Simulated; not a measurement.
Write a Python script for the DFT code, driven from Python that makes energies of removing a hydrogen of CH7ClSi2, SMILES [SiH3][SiH2]CCl. Use (for the species named): CAM-B3LYP, pcseg-2 basis, multiplicity 1.

```xyz
11

Si    0.0566    1.7690   -0.0038
Si   -0.7550   -0.3547   -0.2560
C     0.5993   -1.4624    0.2162
Cl    0.1883   -3.1483    0.0652
H    -1.0428    2.7893   -0.4039
H     0.4168    2.0672    1.3932
H     1.2246    2.0316   -0.8779
H    -1.9066   -0.5399    0.6072
H    -1.1577   -0.5621   -1.6282
H     1.5145   -1.3309   -0.3822
H     0.9275   -1.3157    1.2908
```

`bde_ch7clsi2.py`
```python
"""Cost of removing each kind of hydrogen from CH7ClSi2, fragments frozen."""

import dft as az


def total_energy(molecule, charge=0, unpaired=0):
    calc = (
        molecule.calculation()
        .basis(gaussian="pcseg-2")
        .functional("CAM-B3LYP")
    )
    if charge:
        calc = calc.charge(charge)
    if unpaired:
        calc = calc.spin("collinear", total=unpaired)
    report = calc.run(threads=1).report
    if report["published_state_doubts"]:
        print("  doubts:", report["published_state_doubts"])
    return report["free_energy_ev"]

GEOMETRY = """
Si    0.05660    1.76900   -0.00380
Si   -0.75500   -0.35470   -0.25600
C     0.59930   -1.46240    0.21620
Cl    0.18830   -3.14830    0.06520
H    -1.04280    2.78930   -0.40390
H     0.41680    2.06720    1.39320
H     1.22460    2.03160   -0.87790
H    -1.90660   -0.53990    0.60720
H    -1.15770   -0.56210   -1.62820
H     1.51450   -1.33090   -0.38220
H     0.92750   -1.31570    1.29080
"""

def without(molecule, index):
    rest = az.Crystal.molecule()
    for i, site in enumerate(molecule.cartesian_sites):
        if i != index:
            rest = rest.atom(site.symbol, site.position_ang)
    return rest


def main() -> None:
    geometry = az.Crystal.molecule()
    for line in GEOMETRY.strip().splitlines():
        symbol, *xyz = line.split()
        geometry = geometry.atom(symbol, [float(v) for v in xyz])

    whole = total_energy(geometry, 0)
    hydrogen = total_energy(az.Crystal.molecule().atom("H", (0, 0, 0)), 0, 1)
    print(f"E(molecule) = {whole:.5f} eV, E(H) = {hydrogen:.5f} eV")
    for index in [6, 8, 10]:
        radical = total_energy(without(geometry, index), 0, 1)
        print(f"H{index}: homolysis {(radical + hydrogen - whole):.3f} eV")
        anion = total_energy(without(geometry, index), -1)
        print(f"H{index}: loss of a proton {(anion - whole):.3f} eV")


if __name__ == "__main__":
    main()
```

```console
$ python bde_ch7clsi2.py
E(molecule) = -29430.56134 eV, E(H) = -13.57911 eV
H6: homolysis 4.027 eV
H6: loss of a proton 16.223 eV
H8: homolysis 4.080 eV
H8: loss of a proton 16.330 eV
H10: homolysis 4.517 eV
H10: loss of a proton 16.737 eV
```

The settings weren't tested for convergence. The geometry is a force-field or estimated start, not a minimum of this method, and the basis set is short of its limit. All parts are taken at fixed geometry, without zero-point energy. Anions want diffuse functions, which this basis lacks. It ran for 79 s on 1 thread of Intel(R) Xeon(R) Platinum 8375C CPU @ 2.90GHz (Ice Lake), on a shared host, peak memory 0.81 GiB.

(Lines on the test bed's own set-up are left out of the output.)
